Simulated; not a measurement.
# k/cubic_perovskite: the cell at several levels of theory, part 3 of 3

The system is k/cubic_perovskite built on the cubic perovskite B host prototype, a generated structure that needn't be the ground state.

Plane waves.

## (4) Relaxation with PBEsol

It starts from the cell of step 2.

Input file input.yaml:

```yaml
crystal:
  lattice:
    - [3.9108071115, 0.0, 0.0]
    - [0.0, 3.9108071115, 0.0]
    - [0.0, 0.0, 7.7311770982]
  atoms:
    - { symbol: Sr, position: [0.0, 0.0, 0.7452055859] }
    - { symbol: Ti, position: [0.5, 0.5, 0.0] }
    - { symbol: O, position: [0.0, 0.5, 0.0] }
    - { symbol: O, position: [0.5, 0.0, 0.0] }
    - { symbol: O, position: [0.5, 0.5, 0.7440796226] }
    - { symbol: Sr, position: [0.0, 0.0, 0.2547944141] }
    - { symbol: Ge, position: [0.5, 0.5, 0.5] }
    - { symbol: O, position: [0.0, 0.5, 0.5] }
    - { symbol: O, position: [0.5, 0.0, 0.5] }
    - { symbol: O, position: [0.5, 0.5, 0.2559203774] }
kpoints:
  mp_grid: { grid: [6, 6, 4] }
hamiltonian:
  xc: pbesol
scf:
  occupations: { method: fermi_dirac, width: 0.02 }
relax:
  f_tol: 0.005
  cell: {}
```

Run with:

```bash
$ dft run input.yaml --threads 2 --pin off --max-ram 29491MiB --backend cpu --events-out ev --progress --plain --runs-dir out
```

Standard output:

```text
Engine: dft, x86_64-unknown-linux-gnu
Pseudopotentials: kind: paw
Pseudopotential: Sr, paw, valence charge 10, recommended cutoff 420 eV (normal), Sr.paw
Pseudopotential: Ti, paw, valence charge 12, recommended cutoff 420 eV (normal), Ti.paw
Pseudopotential: O, paw, valence charge 6, recommended cutoff 420 eV (normal), O.paw
Pseudopotential: Ge, paw, valence charge 14, recommended cutoff 420 eV (normal), Ge.paw
Functional definition: PBEsol
  exchange = pbesol_x
  correlation = pbesol_c
Crystal: 10 atoms, lattice volume = 118.244 Å³
Basis set: ecut = 420 eV, 2353 PW (Γ), exchange–correlation on 54×54×108 points (8 copies of the dense FFT grid, shifted against one another)
Bands: 51, of which v1, the nominal top of the filled ones, is band 41 counted from 1 (40 counted from 0)
Symmetry: 16 space group operations
Space group: P4/mmm (ITA 123), of the structure as read, at distance tolerance 4.9e-5 Å
k-points: 30 of 144
Non-local potential: Sr, projectors of the file, l = 0: 3, l = 1: 2, l = 2: 2
Non-local potential: Ti, projectors of the file, l = 0: 3, l = 1: 2, l = 2: 3, l = 3: 1
Non-local potential: O, projectors of the file, l = 0: 2, l = 1: 2, l = 2: 1
Non-local potential: Ge, projectors of the file, l = 0: 2, l = 1: 2, l = 2: 3, l = 3: 1
PAW form: soft (Blöchl's): semilocal exchange-correlation on the pseudo side does not see the compensation charge
PAW frozen core: Sr, regenerated for the run's functional, and the local potential with it (the file was generated under x = pbe(κ = 0.804, μ = 0.2195149727645171), c = pbe(β = 0.06672455060314922))
PAW frozen core: Ti, regenerated for the run's functional, and the local potential with it (the file was generated under x = pbe(κ = 0.804, μ = 0.2195149727645171), c = pbe(β = 0.06672455060314922))
PAW frozen core: O, regenerated for the run's functional, and the local potential with it (the file was generated under x = pbe(κ = 0.804, μ = 0.2195149727645171), c = pbe(β = 0.06672455060314922))
PAW frozen core: Ge, regenerated for the run's functional, and the local potential with it (the file was generated under x = pbe(κ = 0.804, μ = 0.2195149727645171), c = pbe(β = 0.06672455060314922))
PAW one-centre angular grid: Sr, 110 points (default); XC on 64 Gauss nodes
PAW one-centre angular grid: Ti, 590 points (default); XC on 64 Gauss nodes
PAW one-centre angular grid: O, 110 points (default); XC on 64 Gauss nodes
PAW one-centre angular grid: Ge, 590 points (default); XC on 64 Gauss nodes
Initial density: superposition of atomic densities (neutral atoms: chi_scale 0, normalization atom), corrected by the library's trained network
Initial wavefunctions: pseudopotential atomic-orbital guess
Functional: x = pbesol(κ = 0.804, μ = 0.12345679012345678), c = pbesol(β = 0.046)
SCF iter   1: F=—  HF=-17089.512220 eV  |F-HF|=—  |Δ(HF+E_count)|=         —  Δρ=1.63e-2  dr2=2.62e-1  ethr=1.77e-3  ⟨swp⟩=9.3  Hψ=7518  notcnv=0  defer=4
preconditioner: auto → Resta (q_TF=auto, 2.567 Å⁻¹)  ε∞=4.3  [insulator: Δε(μ)=1.486 eV  Ē_g=15.712 eV  σ=0.020 eV  W_gap=1.00  n_scr=38 (ndim 8)  ℏωp=28.6 eV  f_vac=0.000  D(μ)=0.00/eV (n_scr^D=0)  ε∞_Penn≈4.3]
SCF iter   2: F=—  HF=-17089.453420 eV  |F-HF|=—  |Δ(HF+E_count)|=   5.88e-2  Δρ=4.40e-3  dr2=2.56e-2  ethr=3.20e-4  ⟨swp⟩=2.0  Hψ=2426  notcnv=0  defer=156
SCF iter   3: F=—  HF=-17089.448940 eV  |F-HF|=—  |Δ(HF+E_count)|=   4.48e-3  Δρ=1.31e-3  dr2=2.17e-3  ethr=3.12e-5  ⟨swp⟩=2.0  Hψ=2042  notcnv=0  defer=157
SCF iter   4: F=—  HF=-17089.448666 eV  |F-HF|=—  |Δ(HF+E_count)|=   2.75e-4  Δρ=1.67e-4  dr2=2.66e-5  ethr=2.64e-6  ⟨swp⟩=2.0  Hψ=1941  notcnv=0  defer=157
SCF iter   5: F=—  HF=-17089.448477 eV  |F-HF|=—  |Δ(HF+E_count)|=   1.89e-4  Δρ=5.72e-5  dr2=3.23e-6  ethr=3.24e-8  ⟨swp⟩=2.0  Hψ=2516  notcnv=0  defer=157
SCF iter   6: F=—  HF=-17089.448477 eV  |F-HF|=—  |Δ(HF+E_count)|=   4.17e-7  Δρ=1.83e-5  dr2=3.74e-7  ethr=3.93e-9  ⟨swp⟩=2.0  Hψ=2244  notcnv=0  defer=157
SCF iter   7: F=-17089.448477 eV  HF=-17089.448477 eV  |F-HF|=8.00e-9  |Δ(HF+E_count)|=   1.93e-7  Δρ=6.12e-6  dr2=4.54e-8  ethr=1.22e-10  ⟨swp⟩=5.0  Hψ=5744  notcnv=0
SCF 1 converged in 7 iterations: F = -17089.448477 eV  dr2 = 4.54e-8
relax step   1: F+E_penalty+E_count = -17089.44847723 eV  Δ(F+E_penalty+E_count) = +0.000e0 eV  max|allowed force component| = 1.315e-2 eV/Å  Δτ_max = 0.0000 Å  P = -6.183 GPa  Ω = 118.244 Å³  (7 SCF iters, dr2 threshold 1.00e-7 eV, accepted)
Crystal: 10 atoms, lattice volume = 114.680 Å³
Basis set: ecut = 420 eV, 2281 PW (Γ), exchange–correlation on 54×54×108 points (8 copies of the dense FFT grid, shifted against one another)
Initial density: handed on by an earlier stage of this run
Initial wavefunctions: those handed on with the density
iter 1 solved again at ethr=1.91e-5 eV; its pass at ethr=3.10e-3 eV (dr2=1.57e-2 eV) is discarded
SCF iter   1: F=—  HF=-17089.547106 eV  |F-HF|=—  |Δ(HF+E_count)|=         —  Δρ=3.89e-3  dr2=1.58e-2  ethr=1.91e-5  ⟨swp⟩=3.6  Hψ=7076  notcnv=0
preconditioner: auto → Resta (q_TF=auto, 2.580 Å⁻¹)  ε∞=4.3  [insulator: Δε(μ)=1.788 eV  Ē_g=15.979 eV  σ=0.020 eV  W_gap=1.00  n_scr=38 (ndim 8)  ℏωp=29.0 eV  f_vac=0.000  D(μ)=0.00/eV (n_scr^D=0)  ε∞_Penn≈4.3]
SCF iter   2: F=—  HF=-17089.543804 eV  |F-HF|=—  |Δ(HF+E_count)|=   3.30e-3  Δρ=1.33e-3  dr2=2.66e-3  ethr=1.91e-5  ⟨swp⟩=2.5  Hψ=2378  notcnv=0
SCF iter   3: F=—  HF=-17089.543339 eV  |F-HF|=—  |Δ(HF+E_count)|=   4.65e-4  Δρ=3.92e-4  dr2=2.74e-4  ethr=3.25e-6  ⟨swp⟩=2.1  Hψ=2027  notcnv=0
SCF iter   4: F=—  HF=-17089.543109 eV  |F-HF|=—  |Δ(HF+E_count)|=   2.30e-4  Δρ=9.10e-5  dr2=8.67e-6  ethr=3.35e-7  ⟨swp⟩=2.1  Hψ=2202  notcnv=0
SCF iter   5: F=—  HF=-17089.543110 eV  |F-HF|=—  |Δ(HF+E_count)|=   2.70e-7  Δρ=3.05e-5  dr2=7.21e-7  ethr=1.06e-8  ⟨swp⟩=2.0  Hψ=2572  notcnv=0
SCF iter   6: F=-17089.543109 eV  HF=-17089.543109 eV  |F-HF|=2.53e-8  |Δ(HF+E_count)|=   5.10e-7  Δρ=9.01e-6  dr2=6.39e-8  ethr=8.80e-10  ⟨swp⟩=4.0  Hψ=4757  notcnv=0
SCF 2 converged in 6 iterations: F = -17089.543109 eV  dr2 = 6.39e-8
relax step   2: F+E_penalty+E_count = -17089.54310908 eV  Δ(F+E_penalty+E_count) = -9.463e-2 eV  max|allowed force component| = 8.245e-2 eV/Å  Δτ_max = 0.0027 Å  P = -0.881 GPa  Ω = 114.680 Å³  energy of the carried Pulay correction = +1.473e-2 eV  (6 SCF iters, dr2 threshold 1.00e-6 eV, accepted)
Crystal: 10 atoms, lattice volume = 114.080 Å³
Basis set: ecut = 420 eV, 2265 PW (Γ), exchange–correlation on 54×54×108 points (8 copies of the dense FFT grid, shifted against one another)
iter 1 solved again at ethr=5.58e-6 eV; its pass at ethr=3.10e-3 eV (dr2=4.58e-3 eV) is discarded
SCF iter   1: F=—  HF=-17089.547663 eV  |F-HF|=—  |Δ(HF+E_count)|=         —  Δρ=1.43e-3  dr2=5.01e-3  ethr=5.58e-6  ⟨swp⟩=3.3  Hψ=7137  notcnv=0
preconditioner: auto → Resta (q_TF=auto, 2.582 Å⁻¹)  ε∞=4.3  [insulator: Δε(μ)=1.683 eV  Ē_g=15.994 eV  σ=0.020 eV  W_gap=1.00  n_scr=38 (ndim 8)  ℏωp=29.1 eV  f_vac=0.000  D(μ)=0.00/eV (n_scr^D=0)  ε∞_Penn≈4.3]
SCF iter   2: F=—  HF=-17089.546694 eV  |F-HF|=—  |Δ(HF+E_count)|=   9.69e-4  Δρ=5.80e-4  dr2=1.24e-3  ethr=5.58e-6  ⟨swp⟩=2.0  Hψ=2034  notcnv=0
SCF iter   3: F=—  HF=-17089.546377 eV  |F-HF|=—  |Δ(HF+E_count)|=   3.17e-4  Δρ=1.46e-4  dr2=5.92e-5  ethr=1.52e-6  ⟨swp⟩=2.2  Hψ=2486  notcnv=0
SCF iter   4: F=—  HF=-17089.546166 eV  |F-HF|=—  |Δ(HF+E_count)|=   2.11e-4  Δρ=6.22e-5  dr2=4.95e-6  ethr=7.22e-8  ⟨swp⟩=2.0  Hψ=2161  notcnv=0
iter 5 did not close the SCF: its close was put off for the readings that it lacked (scf_convergence_deferred on its scf_iter line)
SCF iter   5: F=-17089.546164 eV  HF=-17089.546165 eV  |F-HF|=5.75e-8  |Δ(HF+E_count)|=   1.11e-6  Δρ=1.54e-5  dr2=2.29e-7  ethr=6.04e-9  ⟨swp⟩=2.0  Hψ=2569  notcnv=0
SCF iter   6: F=-17089.546164 eV  HF=-17089.546165 eV  |F-HF|=7.30e-8  |Δ(HF+E_count)|=   4.55e-8  Δρ=5.93e-6  dr2=2.34e-8  ethr=2.79e-10  ⟨swp⟩=2.5  Hψ=5459  notcnv=0
SCF 3 converged in 6 iterations: F = -17089.546164 eV  dr2 = 2.34e-8
relax step   3: F+E_penalty+E_count = -17089.54616449 eV  Δ(F+E_penalty+E_count) = -3.055e-3 eV  max|allowed force component| = 1.177e-1 eV/Å  Δτ_max = 0.0129 Å  P = +0.063 GPa  Ω = 114.080 Å³  energy of the carried Pulay correction = +1.725e-2 eV  (6 SCF iters, dr2 threshold 1.00e-6 eV, accepted)
[... 11 lines left out ...]
relax step   4: F+E_penalty+E_count = -17089.54720108 eV  Δ(F+E_penalty+E_count) = -1.037e-3 eV  max|allowed force component| = 3.000e-2 eV/Å  Δτ_max = 0.0101 Å  P = +0.034 GPa  Ω = 114.115 Å³  energy of the carried Pulay correction = +1.710e-2 eV  (6 SCF iters, dr2 threshold 8.66e-7 eV, accepted)
[... 11 lines left out ...]
relax step   5: F+E_penalty+E_count = -17089.54707735 eV  Δ(F+E_penalty+E_count) = +1.237e-4 eV  max|allowed force component| = 3.984e-2 eV/Å  Δτ_max = 0.0025 Å  P = +0.004 GPa  Ω = 114.138 Å³  energy of the carried Pulay correction = +1.701e-2 eV  (6 SCF iters, dr2 threshold 5.62e-8 eV, rejected (line search))
[... 12 lines left out ...]
relax step   6: F+E_penalty+E_count = -17089.54714076 eV  Δ(F+E_penalty+E_count) = +6.032e-5 eV  max|allowed force component| = 6.431e-5 eV/Å  Δτ_max = 0.0010 Å  P = +0.000 GPa  Ω = 114.137 Å³  energy of the carried Pulay correction = +1.701e-2 eV  (8 SCF iters, accepted)
[... 10 lines left out ...]
relax step   7: F+E_penalty+E_count = -17089.53279674 eV  Δ(F+E_penalty+E_count) = +1.434e-2 eV  max|allowed force component| = 1.467e-4 eV/Å  Δτ_max = 0.0000 Å  P = -0.218 GPa  Ω = 114.137 Å³  stress off target by 2.29e-1 GPa  SCF on the basis re-selected at this cell (its energy is not comparable with the rows above)  (6 SCF iters)
[... 13 lines left out ...]
relax step   8: F+E_penalty+E_count = -17089.53346627 eV  Δ(F+E_penalty+E_count) = -6.695e-4 eV  max|allowed force component| = 6.980e-4 eV/Å  Δτ_max = 0.0001 Å  P = +0.007 GPa  Ω = 114.001 Å³  energy of the carried Pulay correction = +5.792e-4 eV  (6 SCF iters, dr2 threshold 1.31e-7 eV, accepted)
iter 1 solved again at ethr=8.55e-7 eV; its pass at ethr=3.10e-3 eV (dr2=7.01e-4 eV) is discarded
SCF iter   1: F=—  HF=-17089.533214 eV  |F-HF|=—  |Δ(HF+E_count)|=         —  Δρ=1.29e-5  dr2=6.40e-8  ethr=8.55e-7  ⟨swp⟩=3.9  Hψ=11538  notcnv=0
eigensolver tolerance schedule: the retry pair's looser diagonalisation over-reported the residual by 10947.63 of it (diagonalisation noise at an unbounded share of the residual, at the tolerance the schedule requests for it); recorded, not acted on — ethr = c·dr2/N_el stays at c = 1.0e-1
preconditioner: auto → Resta (q_TF=auto, 2.583 Å⁻¹)  ε∞=4.3  [insulator: Δε(μ)=1.820 eV  Ē_g=16.024 eV  σ=0.020 eV  W_gap=1.00  n_scr=38 (ndim 8)  ℏωp=29.1 eV  f_vac=0.000  D(μ)=0.00/eV (n_scr^D=0)  ε∞_Penn≈4.3]
SCF iter   2: F=—  HF=-17089.533023 eV  |F-HF|=—  |Δ(HF+E_count)|=   1.91e-4  Δρ=6.24e-6  dr2=1.56e-8  ethr=7.81e-11  ⟨swp⟩=4.1  Hψ=4024  notcnv=0
SCF iter   3: F=—  HF=-17089.533023 eV  |F-HF|=—  |Δ(HF+E_count)|=   2.31e-9  Δρ=3.98e-6  dr2=5.92e-9  ethr=1.90e-11  ⟨swp⟩=1.1  Hψ=1533  notcnv=0
SCF iter   4: F=—  HF=-17089.533023 eV  |F-HF|=—  |Δ(HF+E_count)|=   2.12e-9  Δρ=2.78e-7  dr2=1.17e-10  ethr=7.22e-12  ⟨swp⟩=2.1  Hψ=1994  notcnv=0
iter 5 did not close the SCF: its close was put off for the readings that it lacked (scf_convergence_deferred on its scf_iter line)
SCF iter   5: F=-17089.533023 eV  HF=-17089.533023 eV  |F-HF|=2.18e-11  |Δ(HF+E_count)|=  2.91e-11  Δρ=1.05e-7  dr2=2.22e-11  ethr=1.00e-12  ⟨swp⟩=1.0  Hψ=1530  notcnv=0
iter 6 did not close the SCF: its close was put off for the readings that it lacked (scf_convergence_deferred on its scf_iter line)
SCF iter   6: F=-17089.533023 eV  HF=-17089.533023 eV  |F-HF|=3.64e-12  |Δ(HF+E_count)|=  3.64e-12  Δρ=5.82e-8  dr2=5.66e-12  ethr=1.00e-12  ⟨swp⟩=1.0  Hψ=1530  notcnv=0
iter 7 did not close the SCF: its close was put off for the readings that it lacked (scf_convergence_deferred on its scf_iter line)
SCF iter   7: F=-17089.533023 eV  HF=-17089.533023 eV  |F-HF|=3.64e-12  |Δ(HF+E_count)|=  7.28e-12  Δρ=3.04e-8  dr2=5.67e-13  ethr=1.00e-12  ⟨swp⟩=1.0  Hψ=1530  notcnv=0
iter 8 did not close the SCF: its close was put off for the readings that it lacked (scf_convergence_deferred on its scf_iter line)
SCF iter   8: F=-17089.533023 eV  HF=-17089.533023 eV  |F-HF|=0.00e0  |Δ(HF+E_count)|=  3.64e-12  Δρ=1.49e-8  dr2=1.54e-13  ethr=1.00e-12  ⟨swp⟩=1.0  Hψ=1530  notcnv=0
SCF iter   9: F=-17089.533023 eV  HF=-17089.533023 eV  |F-HF|=0.00e0  |Δ(HF+E_count)|=    0.00e0  Δρ=4.46e-9  dr2=9.78e-15  ethr=1.00e-12  ⟨swp⟩=2.0  Hψ=3854  notcnv=0
SCF 9 converged in 9 iterations: F = -17089.533023 eV  dr2 = 9.78e-15
relax step   9: F+E_penalty+E_count = -17089.53302343 eV  Δ(F+E_penalty+E_count) = +4.428e-4 eV  max|allowed force component| = 7.230e-4 eV/Å  Δτ_max = 0.0000 Å  P = +0.002 GPa  Ω = 114.001 Å³  stress off target by 2.68e-3 GPa  SCF on the basis re-selected at this cell (its energy is not comparable with the rows above)  (9 SCF iters)
basis re-selected at this cell: Δ(F+E_penalty+E_count) = +4.428e-4 eV, ΔP = -0.004 GPa vs the last step (what re-selecting the basis moved, of the pressure what is left beyond the Pulay correction that the steps carried, after the strain that the cell walked since its last selection, with what the two solves' SCF thresholds leave and, on support functions, any second-order correction that the steps lacked; it is no measure of the basis error at this ecutwfc). This SCF's stress stands 2.68e-3 GPa from its target on what of the cell is left free (relax.cell.stress_tol is 5.00e-2 GPa) and its largest allowed force component is 7.23e-4 eV/Å (relax.f_tol is 5.00e-3 eV/Å): within both
SCF converged after 9 iterations
Free energy (F): -17089.533023 eV
Harris-Foulkes:  -17089.533023 eV  (|F-HF|=0.00e0)
Internal energy: -17089.533023 eV  (E = F + TS)
E sigma→0 (E₀):  -17089.533023 eV
Fermi energy:    11.251928 eV
--- Per-component energies (eV) ---
  E_band       = -305.998347
  E_kinetic    = 1935.553316
  E_local      = -6076.274172  (includes V_loc(G=0)·N_el)
  E_nonlocal   = 1127.456164
  E_hartree    = 2288.484922
  E_xc         = -958.789606
  E_vxc        = -1079.755019  (∫ρ·V_xc dr)
  E_paw        = -9209.972431  (= ΣΔE_a)
  E_vpaw       = -789.964068  (= ΣTr[D̂ρ^β])
  E_aug_tail   = 0.015591  (compensation charges beyond the density's cutoff)
  E_ewald      = -6197.544550
  E_core_change = 1.537743  (= ΣΔE_core)
  E_smearing   = -0.000000  (= −TS)
  E_closure    = 0.000000  (closes the sum)
  Σ components = -17089.533023   (vs F -17089.533023, Δ=0.00e0)
--- Forces (eV/Å), atoms counted from 1 ---
  atom   1  Sr     0.00000000     0.00000000    -0.00008636
  atom   2  Ti     0.00000000    -0.00000000     0.00000000
  atom   3  O      0.00000000     0.00000000     0.00000000
  atom   4  O     -0.00000000     0.00000000     0.00000000
  atom   5  O      0.00000000     0.00000000     0.00072296
  atom   6  Sr     0.00000000     0.00000000     0.00008636
  atom   7  Ge    -0.00000000     0.00000000     0.00000000
  atom   8  O      0.00000000     0.00000000     0.00000000
  atom   9  O      0.00000000    -0.00000000     0.00000000
  atom  10  O      0.00000000     0.00000000    -0.00072296
  max |Σ_I F_I| component: 1.58e-29 eV/Å
--- Stress (GPa, compression-positive) ---
        0.002676       0.000000       0.000000
        0.000000       0.002676       0.000000
        0.000000       0.000000       0.001066
  P = ⅓ Tr σ = 0.0021 GPa (0.021 kbar)
--- Relaxed structure (7 steps of the walk, 6 accepted, 2 SCFs on fresh bases) ---
  F+E_penalty+E_count = -17089.53302343 eV   max|allowed force component| = 7.230e-4 eV/Å   (the final SCF, on the basis selected at the relaxed cell)
  cell:  # Å, volume = 114.0006 Å³
    - [3.863349454340817, -4.531714840893691e-34, 0.0]
    - [-4.531714840893691e-34, 3.863349454340817, 0.0]
    - [0.0, 0.0, 7.637988143601906]
  atoms:
    - { symbol: Sr, position: [3.21495978142802e-36, 8.536355440590481e-38, 0.7456270288024048] }
    - { symbol: Ti, position: [0.5, 0.5, 2.313921362657166e-20] }
    - { symbol: O, position: [-1.24630789432621e-35, 0.5, 2.313921362657166e-20] }
    - { symbol: O, position: [0.5, -1.5497693187212766e-36, 2.313921362657166e-20] }
    - { symbol: O, position: [0.5, 0.5, 0.7441624938927686] }
    - { symbol: Sr, position: [3.11877549477348e-36, 8.536355440590481e-38, 0.254372971197595] }
    - { symbol: Ge, position: [0.5, 0.5, 0.49999999999999994] }
    - { symbol: O, position: [-2.4599131311898794e-36, 0.5, 0.49999999999999994] }
    - { symbol: O, position: [0.5, 1.0940962606953731e-37, 0.49999999999999994] }
    - { symbol: O, position: [0.5, 0.5, 0.25583750610723155] }
```

Run time: 37 s. Hardware: 2 threads of AMD EPYC 7R13 (Zen 3), shared host; peak memory 0.55 GiB.

Step by step:

```
step  energy change (meV/atom)  largest force (eV/Å)  pressure (GPa)  volume (Å³/atom)
   1                       0.0                0.0132           -6.18            11.824
   2                      -9.5                0.0824           -0.88            11.468
   3                      -9.8                0.1177            0.06            11.408
   4                      -9.9                0.0300            0.03            11.412
  5*                      -9.9                0.0398            0.00            11.414
   6                      -9.9                0.0001            0.00            11.414
   7                      -8.4                0.0001           -0.22            11.414
   8                      -8.5                0.0007            0.01            11.400
   9                      -8.5                0.0007            0.00            11.400
```

A star marks a trial step that the optimiser took back.

Step 7 solves the same cell on a plane-wave basis chosen anew, so the energy can jump there without a move.

The table lists every geometry solved, with passes on a fresh basis, whose energies don't compare exactly with the rows above.

```
                       before   after   change
                a (Å)   3.911   3.863  -1.21 %
                c (Å)   7.731   7.638  -1.21 %
     volume (Å³/atom)  11.824  11.400  -3.59 %
shortest distance (Å)   1.887   1.865  -1.17 %
          space group  P4/mmm  P4/mmm     same
```

## (5) The cells side by side

The summary covers parts 1 to 3.

```
 level  a (Å)  c (Å)  volume (Å³/atom)  space group  SCF geometries
   PBE  3.911  7.731            11.824       P4/mmm              10
r2SCAN  3.871  7.657            11.475       P4/mmm               7
PBEsol  3.863  7.638            11.400       P4/mmm               9
```

What this shows: The first relaxation changed the volume by +16.8 % from the start. PBEsol gives the smallest cell and PBE the largest; they differ by 3.7 % in volume, a mean of 1.2 % in length.
